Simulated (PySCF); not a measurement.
# C₆H₉Br: runs on many settings

Which settings matter for C₆H₉Br (`C[C@@]1(Br)C[C@H]2C[C@H]21`), and how do bad ones show?

Programs: PySCF 2.14.0, with density-fitted response routines of our own. Each step states its level of theory. These are calculated values for one molecule, in the gas phase or a continuum, unless marked as measured. Atoms are numbered from 0 throughout.

## Step 1: Starting geometry

16 atoms, charge 0, multiplicity 1; geometry from: GFN2-xTB.

Bonds of the start (Å): C0–C1 1.51, C1–Br2 1.98, C1–C3 1.54, C3–C4 1.53, C4–C5 1.49, C5–C6 1.50, C6–C1 1.52, C6–C4 1.51, C0–H7 1.09, C0–H8 1.09, C0–H9 1.09, C3–H10 1.09, C3–H11 1.09, C4–H12 1.08, C5–H13 1.08, C5–H14 1.08, C6–H15 1.08.

## Step 2: Nuclear shieldings: PBE0/pcSseg-1

Job settings and geometry (Å):

```
{"job": {"kind": "nmr", "xc": "PBE0", "basis": "pcSseg-1"}, "charge": 0, "multiplicity": 1}
C     -1.668790    -0.210469     0.800489
C     -0.732954    -0.000317    -0.368251
Br    -1.805767    -0.120676    -2.032403
C      0.173478     1.248540    -0.396976
C      1.384952     0.337357    -0.577515
C      1.477159    -0.581319     0.596455
C      0.500561    -0.882365    -0.501493
H     -2.146372    -1.186405     0.730432
H     -2.441755     0.556306     0.810916
H     -1.120300    -0.161489     1.739202
H     -0.011076     1.908540    -1.241063
H      0.169555     1.837558     0.521308
H      2.212419     0.547347    -1.233221
H      2.339992    -1.229361     0.638380
H      1.133779    -0.252918     1.566182
H      0.527518    -1.801384    -1.063852
```

With the program's defaults for keys left out, this is: GIAO PBE0/pcSseg-1 NMR shielding, non-relativistic, gas phase.

Command:

```
> OMP_NUM_THREADS=1 python probes_run.py task.json out
```

The driver reads the jobs from task.json and runs them one after another.

What it wrote:

```text
coarse grid: 60664 points
cycle   1  E = -2807.2292590344  dE = -1.607e-01  |g| = 7.536e-01  |ddm| = 3.688e+00
cycle   2  E = -2807.2324862078  dE = -3.227e-03  |g| = 4.890e-01  |ddm| = 6.336e-01
cycle   3  E = -2807.2675990732  dE = -3.511e-02  |g| = 1.425e-01  |ddm| = 4.333e-01
cycle   4  E = -2807.2722025449  dE = -4.603e-03  |g| = 2.746e-02  |ddm| = 1.520e-01
cycle   5  E = -2807.2723388267  dE = -1.363e-04  |g| = 7.915e-03  |ddm| = 3.153e-02
cycle   6  E = -2807.2723542401  dE = -1.541e-05  |g| = 1.866e-03  |ddm| = 9.640e-03
cycle   7  E = -2807.2723550124  dE = -7.724e-07  |g| = 8.055e-04  |ddm| = 2.980e-03
final grid: 128672 points
cycle   8  E = -2807.2723407276  dE =  2.883e-08  |g| = 1.114e-03  |ddm| = 3.346e-03
cycle   9  E = -2807.2723403457  dE =  3.818e-07  |g| = 1.676e-03  |ddm| = 2.844e-03
cycle  10  E = -2807.2723410187  dE = -6.729e-07  |g| = 1.385e-04  |ddm| = 1.764e-03
cycle  11  E = -2807.2723410236  dE = -4.883e-09  |g| = 9.362e-06  |ddm| = 1.354e-04
cycle  12  E = -2807.2723410236  dE = -1.455e-11  |g| = 5.968e-06  |ddm| = 1.771e-05
converged SCF energy = -2807.2723410236

GIAO shielding tensors (ppm)
atom      isotropic    diamagn.    paramagn.     s11        s22        s33       span
  0 C      156.129     243.556     -87.426    135.547    149.585    183.256     47.709
  1 C      109.015     243.261    -134.247     82.107     92.088    152.849     70.742
  2 Br    1878.204    3122.708   -1244.503   1224.503   1439.384   2970.724   1746.221
  3 C      141.402     245.742    -104.340    121.058    143.719    159.429     38.371
  4 C      175.122     252.388     -77.266    151.114    159.199    215.052     63.938
  5 C      168.678     251.094     -82.417    147.022    157.360    201.650     54.628
  6 C      155.404     247.483     -92.079    114.836    140.205    211.172     96.335
  7 H       30.066      28.445       1.621     25.647     28.418     36.132     10.485
  8 H       30.067      28.292       1.774     25.445     28.655     36.100     10.655
  9 H       30.303      28.959       1.344     24.540     29.953     36.415     11.875
 10 H       28.891      30.151      -1.259     24.006     29.230     33.438      9.432
 11 H       30.000      29.525       0.475     26.284     27.932     35.784      9.500
 12 H       29.974      31.515      -1.542     23.768     26.435     39.718     15.951
 13 H       30.891      29.986       0.905     25.051     26.532     41.090     16.039
 14 H       31.164      30.689       0.475     24.969     30.497     38.026     13.057
 15 H       29.586      31.641      -2.056     22.869     28.142     37.746     14.877
```

Run time: 68 s. Hardware: 1 thread of Arm Neoverse N1, shared host; peak memory 0.84 GiB.

Shifts follow as δ = σ(reference) − σ, with reference shieldings (ppm) from runs at the same level and on the same kind of geometry: ¹H TMS 31.72, ¹³C TMS 186.9, ⁷⁹Br HBr 2622. The references are single molecules in the gas phase. Atoms listed in one row are averaged.

```tsv
atoms	environment	σ (ppm)	δ (ppm)	δ scaled to CDCl3
C1	fully substituted sp3 carbon bonded to Br	109.0	77.9	59.3
C3	sp3 CH2 in a ring	141.4	45.5	42.5
C6	three-membered-ring carbon	155.4	31.5	28.8
C0	methyl carbon	156.1	30.8	28.1
C5	three-membered-ring carbon	168.7	18.2	15.9
C4	three-membered-ring carbon	175.1	11.8	9.6
H10	hydrogen on an sp3 CH2 in a ring	28.89	2.83	2.77
H15	hydrogen on a three-membered-ring carbon	29.59	2.13	2.11
H12	hydrogen on a three-membered-ring carbon	29.97	1.74	1.75
H11	hydrogen on an sp3 CH2 in a ring	30.00	1.72	1.72
H7, H8, H9	hydrogen on a methyl carbon	30.14	1.57	1.59
H13	hydrogen on a three-membered-ring carbon	30.89	0.83	0.88
H14	hydrogen on a three-membered-ring carbon	31.16	0.55	0.63
Br2	bromine bonded to C	1878	744	–
```

The scaled column applies a straight-line fit of computed shieldings to shifts measured in CDCl3, with any fitted terms for Cl, Br or S neighbours (root-mean-square error 0.16 ppm for H, 1.9 ppm for C).

The run also stored atomic charges by several schemes (e):

```tsv
atoms	Mulliken	IAO	Hirshfeld	ESP fit
C0	-0.08	-0.42	-0.13	-0.57
C1	-0.51	0.03	0.05	0.05
Br2	-0.11	-0.11	-0.06	-0.14
C3	0.03	-0.27	-0.08	-0.14
C4	-0.23	-0.13	-0.04	-0.20
C5	-0.13	-0.29	-0.09	-0.29
C6	-0.04	-0.15	-0.05	-0.03
```

Mayer bond orders: C0–C1 1.00, C1–Br2 1.02, C1–C3 0.92, C3–C4 1.02, C4–C5 0.96, C5–C6 0.95, C6–C1 0.92, C6–C4 0.89.

Ring of atoms C1, C3, C4, C6: NICS(0) -7.3, NICS(1) -3.0, NICS(1)zz 1.9 ppm (means of both faces; NICS(1) differs between them: -6.7 and 0.7).


Ring of atoms C4, C5, C6: NICS(0) -42.1, NICS(1) -8.0, NICS(1)zz -21.9 ppm (means of both faces; NICS(1) differs between them: -9.3 and -6.7).

The two faces differ (NICS(1)zz -25.1 and -18.6 ppm).

In rings of three or four atoms NICS is ruled by the nearby σ bonds, so it says little on aromaticity.

Orbitals, density, ELF and potential are computed afterwards from the orbital file.

Frontier orbitals at PBE0/pcSseg-1, with the share of their density that lies nearest to each atom:

```tsv
orbital	energy (eV)	lies on
HOMO	-7.58	Br2 60 %; C6 8 %
LUMO	-0.12	Br2 42 %; C1 32 %
```

ELF in a plane through or near 5 of the atoms.

Ten even steps from ' ' (0.00) to '@' (1.00):
```
                                                        
                                                        
                                                        
                                                        
            ..--..                                      
          --%%@@%%--......        ..                    
        --%%@@@@@@##++++==::    ==++==--::::            
        ::##@@@@@@++::++++::    ++####**++--            
            ==**##::..====..  ..++--==::**++::..        
              ..**%%%%++....--==%%++..++@@@@##==        
          ..==****::====::--##++**##++##@@@@@@**        
        --##@@@@@@----##****@@@@**--..::++++==..        
        ++@@@@@@@@##++##++==****--..                    
        ::##@@@@%%--..--##%%##==                        
            ::::      ==@@@@@@**      ..                
                      ==@@@@%%==                        
                        --==::                          
                                                        
                                                        
                                                        
```
The map spans 10.3 Å across and 9.6 Å up, centred on the molecule. Atoms in the plane (x, y in Å): C0 (1.8, 0.6), C4 (-1.4, -0.5), C5 (-1.4, 1.0), H12 (-2.4, -1.1), H13 (-2.3, 1.5).

log10 of the density (e/Å³) in the same plane.

Ten even steps from ' ' (-4.0) to '@' (1.6):
```
                                                        
                                                        
                                                        
            ......::::......      ......                
        ..::--------------::::::::::::::::::..          
      ..::--====++++++====--------====------::..        
      ..--==++**##******++++====++++++++++==--::..      
      ..--==++**########**++==++****##****++==--::      
      ..----++++**##%%##****++++**##@@##****====::..    
      ..::--==++**######********####%%####**++==::..    
      ..--==++**##%%%%##****######**********++==::..    
      ::--==++**##%%@@############**++++++++==--::      
      ::--==++**##******######****++======----::..      
      ..----++++++++++****##****++======----::..        
        ..::--------==++******++======----::....        
          ....::::::--==++++++====------::::..          
                  ..::::--------::::::::..              
                      ..::::::........                  
                                                        
                                                        
```
The map spans 10.3 Å across and 9.6 Å up, centred on the molecule. Atoms in the plane (x, y in Å): C0 (1.8, 0.6), C4 (-1.4, -0.5), C5 (-1.4, 1.0), H12 (-2.4, -1.1), H13 (-2.3, 1.5).

On the surface of density 0.002 e/bohr³ the electrostatic potential runs from -0.78 V near Br2 to 0.91 V near H14.

## Step 3: Excited states and response: PBE0/def2-SVPD

Settings changed since step 2:

```diff
@@ -1,2 +1,2 @@
-{"job": {"kind": "nmr", "xc": "PBE0", "basis": "pcSseg-1"}, "charge": 0, "multiplicity": 1}
+{"job": {"kind": "uv", "xc": "PBE0", "basis": "def2-SVPD", "nstates": 6, "ntriplets": 2}, "charge": 0, "multiplicity": 1}
 C     -1.668790    -0.210469     0.800489
```

Method: TDDFT PBE0/def2-SVPD, vertical, gas phase, core orbitals frozen in the response.

What it wrote:

```text
coarse grid: 60664 points
cycle   1  E = -2807.0836082792  dE = -8.415e-02  |g| = 3.572e-01  |ddm| = 7.657e+00
cycle   2  E = -2807.0836940380  dE = -8.576e-05  |g| = 3.745e-01  |ddm| = 1.622e+00
cycle   3  E = -2807.1179558855  dE = -3.426e-02  |g| = 4.594e-02  |ddm| = 7.507e-01
cycle   4  E = -2807.1183100332  dE = -3.541e-04  |g| = 2.253e-02  |ddm| = 1.955e-01
cycle   5  E = -2807.1184289262  dE = -1.189e-04  |g| = 7.369e-03  |ddm| = 7.939e-02
cycle   6  E = -2807.1184423098  dE = -1.338e-05  |g| = 2.408e-03  |ddm| = 2.046e-02
cycle   7  E = -2807.1184436407  dE = -1.331e-06  |g| = 2.491e-04  |ddm| = 5.130e-03
final grid: 128672 points
cycle   8  E = -2807.1184320168  dE = -2.249e-07  |g| = 2.715e-04  |ddm| = 2.373e-02
cycle   9  E = -2807.1184320102  dE =  6.532e-09  |g| = 3.219e-04  |ddm| = 2.009e-03
cycle  10  E = -2807.1184320366  dE = -2.634e-08  |g| = 2.988e-05  |ddm| = 8.232e-04
cycle  11  E = -2807.1184320367  dE = -1.592e-10  |g| = 1.388e-05  |ddm| = 1.337e-04
converged SCF energy = -2807.1184320367

Static polarisability (au): isotropic 87.426, principal 77.484 81.798 102.996

Singlet excitations
state   eV       nm        f      main configurations
  1   5.7938    214.0   0.00040   H->L 0.96
  2   5.8766    211.0   0.00196   H-1->L 0.98
  3   6.4732    191.5   0.00368   H-2->L 0.96
  4   7.1788    172.7   0.12679   H-3->L 0.93
  5   7.3622    168.4   0.06127   H->L+1 0.92
  6   7.4690    166.0   0.05495   H-1->L+1 0.86, H-1->L+3 0.11

Triplet excitations (Tamm-Dancoff, eV): 5.1950 5.2604
```

Wall time 99 s (1 thread of Arm Neoverse N1, shared host); peak memory 0.91 GiB.

The orbitals next to the gap, with their largest atomic shares:

```tsv
orbital	eV	atoms
HOMO−3	-8.54	C5 26 %, Br2 20 %, C6 13 %
HOMO−2	-8.13	Br2 24 %, C4 24 %, C6 22 %
HOMO−1	-7.73	Br2 75 %, C1 7 %, C6 5 %
HOMO	-7.62	Br2 58 %, C6 9 %, C1 8 %
LUMO	-0.29	Br2 52 %, C1 27 %
LUMO+1	0.75	C0 14 %, Br2 14 %, C5 10 %
LUMO+2	1.16	H12 18 %, Br2 18 %, C4 16 %
```

With each of the 6 states as a Gaussian band of 0.4 eV half-width at 1/e, the curve within the window shown has maxima at 171 nm (ε 9,000) L/(mol cm). Beyond the last state computed it falls off for lack of states. The curve at chosen wavelengths:

(nm, ε (L/mol/cm)): (160, 2732), (163, 4990), (166, 7299), (169, 8765), (173, 8511), (176, 6919), (179, 4877), (182, 3031), (185, 1705), (188, 906), (192, 405), (195, 253), (198, 183), (201, 149), (204, 132), (207, 122), (211, 112), (214, 102), (217, 89), (220, 73), (223, 57), (226, 42), (230, 25), (233, 17), (236, 10), (239, 6)

Leading natural transition orbitals of singlet state 4: the hole lies on C5 29 %; C4, C6 about 12 % each; Br2 11 %; the particle on Br2 43 %; C1 29 %.

Leading natural transition orbitals of singlet state 1: the hole lies on Br2 70 %; the particle on Br2 47 %; C1 32 %.

Ground-state properties from the same run:

```tsv
property	computed
dipole moment (D)	2.33
polarisability (Å³)	12.96
HOMO–LUMO gap (eV)	7.33
−ε(HOMO) (eV)	7.62
```

## Step 4: Ultraviolet spectrum: revPBE/def2-SVPD

Settings changed since step 3:

```diff
@@ -1,2 +1,2 @@
-{"job": {"kind": "uv", "xc": "PBE0", "basis": "def2-SVPD", "nstates": 6, "ntriplets": 2}, "charge": 0, "multiplicity": 1}
+{"job": {"kind": "uv", "xc": "revPBE", "basis": "def2-SVPD", "nstates": 6, "ntriplets": 2, "tda": true, "scf": {"level_shift": 0.1}}, "charge": 0, "multiplicity": 1}
 C     -1.668790    -0.210469     0.800489
```

Level: TDA revPBE/def2-SVPD, vertical, gas phase, core orbitals frozen in the response.

What it wrote:

```text
final grid: 128672 points
cycle   1  E = -2807.3600444193  dE = -3.823e-01  |g| = 4.037e-01  |ddm| = 7.932e+00
cycle   2  E = -2807.3544731816  dE =  5.571e-03  |g| = 4.512e-01  |ddm| = 1.779e+00
cycle   3  E = -2807.4026396593  dE = -4.817e-02  |g| = 5.989e-02  |ddm| = 8.305e-01
cycle   4  E = -2807.4036063366  dE = -9.667e-04  |g| = 2.222e-02  |ddm| = 1.863e-01
cycle   5  E = -2807.4037139814  dE = -1.076e-04  |g| = 6.387e-03  |ddm| = 7.452e-02
cycle   6  E = -2807.4037250483  dE = -1.107e-05  |g| = 2.629e-03  |ddm| = 2.136e-02
cycle   7  E = -2807.4037260791  dE = -1.031e-06  |g| = 5.728e-04  |ddm| = 5.515e-03
cycle   8  E = -2807.4037261652  dE = -8.604e-08  |g| = 1.677e-04  |ddm| = 1.790e-03
cycle   9  E = -2807.4037261716  dE = -6.436e-09  |g| = 4.018e-05  |ddm| = 4.696e-04
cycle  10  E = -2807.4037261720  dE = -4.202e-10  |g| = 9.988e-06  |ddm| = 1.286e-04
level shift removed, Fock matrix diagonalised once more
converged SCF energy = -2807.4037261720

Static polarisability (au): isotropic 90.299, principal 79.910 84.574 106.414

Singlet excitations
state   eV       nm        f      main configurations
  1   5.3386    232.2   0.00098   H->L 0.90
  2   5.5143    224.8   0.00549   H-1->L 0.97
  3   5.7623    215.2   0.00230   H-2->L 0.91
  4   6.3112    196.5   0.07446   H-3->L 0.90
  5   6.4377    192.6   0.03318   H->L+1 0.99
  6   6.5374    189.7   0.02352   H-1->L+1 0.98

Triplet excitations (Tamm-Dancoff, eV): 4.8606 4.9374
```

It took 81 s on 1 thread of Arm Neoverse N1, shared host; peak memory 0.74 GiB.

This run: HOMO -6.30 eV, LUMO -1.19 eV; lowest singlet 5.34 eV.

(Part 1 of 2 ends here.)
